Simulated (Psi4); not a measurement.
**C3H7Br (1-bromopropane) at DSD-PBEP86/def2-SVP (density fitting for correlation)**

What is the energy change on altering one bond length of C3H7Br (1-bromopropane) at DSD-PBEP86/def2-SVP (density fitting for correlation)? 

Program for the calculation: Psi4 1.11.

2 further runs of the same task are left out: 2 set aside as unsound or not needed.

### 1 Starting point

The species is C3H7Br (11 atoms), meant as a singlet with charge 0. As SMILES, `CCCBr`. The coordinates come from a PBE0-D4/def2-TZVP relaxation. This is one conformer, not always the lowest.

Bond lengths: C1–C2 1.517 Å, C2–C3 1.510 Å, C3–Br4 1.953 Å, C1–H5 1.092 Å, C1–H6 1.092 Å, C1–H7 1.093 Å, C2–H8 1.094 Å, C2–H9 1.098 Å, C3–H10 1.089 Å, C3–H11 1.088 Å. Some angles: C1–C2–C3 114.2°, C2–C3–Br4 112.5°, C1–C2–H8 110.4°, C1–C2–H9 109.7°, C3–C2–H8 109.3°, C3–C2–H9 106.4°, C2–C1–H5 111.0°, C2–C1–H6 110.9°, C2–C1–H7 111.1°, C2–C3–H10 112.1°.

### 2 A single-point energy at DSD-PBEP86/def2-SVP (density fitting for correlation)

calc.py reads:

```python
import psi4

psi4.set_memory('1600 MB')
psi4.set_num_threads(1)
psi4.set_output_file('output.dat', False)

m = psi4.geometry("""
0 1
C     -1.04955389     2.22288484     0.32994618
C     -0.43973927    -0.48792729     1.03613683
C      1.41956226    -1.76387036    -0.71148189
Br     0.08050233    -2.20190888    -4.12262651
H     -1.92846551     2.32228443    -1.53370172
H     -2.34855163     3.06419091     1.69395050
H      0.66027031     3.38242079     0.28534864
H     -2.16940559    -1.61533789     1.13156800
H      0.40175577    -0.54461907     2.93096522
H      3.14544913    -0.66575051    -0.94391820
H      1.89841886    -3.66115539    -0.08069131
units bohr
symmetry c1
""")

psi4.set_options({
    'puream': True,
    'e_convergence': 1e-09,
    'd_convergence': 1e-08,
    'scf_type': 'pk',
    'dft_radial_points': 99,
    'dft_spherical_points': 590,
    'num_frozen_docc': 12,
})

e_tot = psi4.energy('dsd-pbep86/def2-SVP')
print(f'total energy {e_tot:.8f} hartree = {e_tot * 27.211386:.5f} eV')
```

The run is started by

```bash
python calc.py
```

output.dat:

```text
[...]
  Running in c1 symmetry.
[...]
  Nuclear repulsion =  245.542620496683469
[...]
  Multiplicity = 1
[...]
  Nalpha       = 30
  Nbeta        = 30
[...]
    Number of basis functions: 109
[...]
   @RKS iter   1: -2690.50231047829084   -1.72214e+00   1.09744e-02 ADIIS/DIIS
[...]
   @RKS iter  11: -2690.80012013736632    4.54747e-12   3.92179e-09 DIIS
[...]
    Orbital Energies [Eh]
    ---------------------
    Doubly Occupied:
       1A   -487.447517     2A    -64.191151     3A    -57.716008
       4A    -57.713810     5A    -57.713778     6A    -10.920661
       7A    -10.874161     8A    -10.856861     9A     -9.423212
      10A     -7.112872    11A     -7.102920    12A     -7.102755
      13A     -2.983147    14A     -2.979502    15A     -2.979354
      16A     -2.969806    17A     -2.969804    18A     -1.006006
      19A     -0.920320    20A     -0.828172    21A     -0.728571
      22A     -0.591156    23A     -0.579462    24A     -0.534100
      25A     -0.483131    26A     -0.467270    27A     -0.454758
      28A     -0.425942    29A     -0.357065    30A     -0.354908
[...]
  @RKS Final Energy: -2690.80012013736632
   => Energetics <=
    Nuclear Repulsion Energy =            245.5426204966834689
    One-Electron Energy =               -4229.1515279795494280
    Two-Electron Energy =                1324.0599264768650301
    DFT Exchange-Correlation Energy =     -31.2511391313650861
    Empirical Dispersion Energy =           0.0000000000000000
    VV10 Nonlocal Energy =                  0.0000000000000000
    Total Energy =                      -2690.8001201373658660
[...]
 Multipole Moments:
 ------------------------------------------------------------------------------------
     Multipole            Electronic (a.u.)      Nuclear  (a.u.)        Total (a.u.)
 ------------------------------------------------------------------------------------
 L = 1.  Multiply by 2.5417464519 to convert [e a0] to [Debye]
 Dipole X            :          0.7113301           -0.4860635            0.2252666
 Dipole Y            :         -9.4089580            9.5610538            0.1520957
 Dipole Z            :        -16.7612232           17.5720119            0.8107887
 Magnitude           :                                                    0.8551353
[...]
```

On the terminal:

```text
total energy -2691.14949159 hartree = -73229.90760 eV
```

Run time: 35 s. Hardware: 1 thread of AMD EPYC 7R43 (Zen 3), shared host; peak memory 0.6 GiB.

### 3 The distorted shape, same level

input.in reads:

```
memory 1600 mb

molecule m {
  0 1
  C
  C 1 1.517095
  C 2 3.3214 1 114.24409
  Br 3 1.953006 2 112.50733 1 -65.46335
  H 1 1.091639 2 111.02169 3 61.85437
  H 1 1.091658 5 108.02313 2 -121.7945
  H 1 1.093492 5 107.81839 6 -116.30075
  H 2 1.093735 1 110.4347 5 -61.76618
  H 2 1.097542 8 106.40599 1 118.99963
  H 3 1.08946 4 105.25499 2 -122.40733
  H 3 1.087957 10 109.36648 4 112.32961
  symmetry c1
}

set puream true
set e_convergence 1e-09
set d_convergence 1e-08
set scf_type pk
set dft_radial_points 99
set dft_spherical_points 590
set num_frozen_docc 12

energy_value, wavefunction = energy("dsd-pbep86/def2-SVP", return_wfn=True)
```

The run is started by

```bash
psi4 input.in input.out -n 1
```

input.out:

```text
[...]
  Running in c1 symmetry.
[...]
  Nuclear repulsion =  198.297694857148457
[...]
  Multiplicity = 1
[...]
  Nalpha       = 30
  Nbeta        = 30
[...]
    Number of basis functions: 109
[...]
   @RKS iter   1: -2690.24697916206151   -2.27791e+00   1.09562e-02 ADIIS/DIIS
[...]
   @RKS iter  13: -2690.56649486553488    2.72848e-12   3.32486e-09 DIIS
[...]
    Orbital Energies [Eh]
    ---------------------
    Doubly Occupied:
       1A   -487.448367     2A    -64.191661     3A    -57.716470
       4A    -57.714475     5A    -57.714206     6A    -10.941000
       7A    -10.935602     8A    -10.880419     9A     -9.423487
      10A     -7.112799    11A     -7.103700    12A     -7.102635
      13A     -2.983146    14A     -2.980111    15A     -2.978997
      16A     -2.970267    17A     -2.970234    18A     -0.948536
      19A     -0.945917    20A     -0.771810    21A     -0.765600
      22A     -0.578912    23A     -0.541152    24A     -0.536333
      25A     -0.499104    26A     -0.469113    27A     -0.457131
      28A     -0.383678    29A     -0.350433    30A     -0.250970
[...]
  @RKS Final Energy: -2690.56649486553488
   => Energetics <=
    Nuclear Repulsion Energy =            198.2976948571484570
    One-Electron Energy =               -4134.4898752441267789
    Two-Electron Energy =                1276.8015177657109689
    DFT Exchange-Correlation Energy =     -31.1758322442677311
    Empirical Dispersion Energy =           0.0000000000000000
    VV10 Nonlocal Energy =                  0.0000000000000000
    Total Energy =                      -2690.5664948655353328
[...]
 Multipole Moments:
 ------------------------------------------------------------------------------------
     Multipole            Electronic (a.u.)      Nuclear  (a.u.)        Total (a.u.)
 ------------------------------------------------------------------------------------
 L = 1.  Multiply by 2.5417464519 to convert [e a0] to [Debye]
 Dipole X            :        -12.1159626           12.7246930            0.6087304
 Dipole Y            :        -22.0454725           23.1500463            1.1045737
 Dipole Z            :          8.2818500           -8.6327064           -0.3508565
 Magnitude           :                                                    1.3090975
[...]
```

It took 31 s on 1 thread of AMD EPYC 7R43 (Zen 3), shared host; peak memory 0.6 GiB.

### 4 Results

Level: DSD-PBEP86/def2-SVP (density fitting for correlation), 12 core orbitals frozen.

| quantity | value |
| --- | --- |
| first shape: total energy | -2691.14949 Eh |
| first shape: HOMO energy (SCF part's orbitals) | -9.66 eV |
| first shape: LUMO energy (SCF part's orbitals) | 2.83 eV |
| first shape: HOMO–LUMO gap (SCF part's orbitals) | 12.49 eV |
| distorted shape: total energy | -2690.94939 Eh |
| distorted shape: HOMO energy (SCF part's orbitals) | -6.83 eV |
| distorted shape: LUMO energy (SCF part's orbitals) | -1.79 eV |
| distorted shape: HOMO–LUMO gap (SCF part's orbitals) | 5.04 eV |
| energy change with the C2–C3 bond stretched from 1.510 to 3.321 Å | 5.445 eV |

**Reading.** With the C2–C3 bond stretched from 1.510 to 3.321 Å the energy rises by 5.45 eV (126 kcal/mol). The first shape isn't relaxed at this level, so the change isn't measured from a minimum. A restricted reference can't describe the breaking bond well at this length.
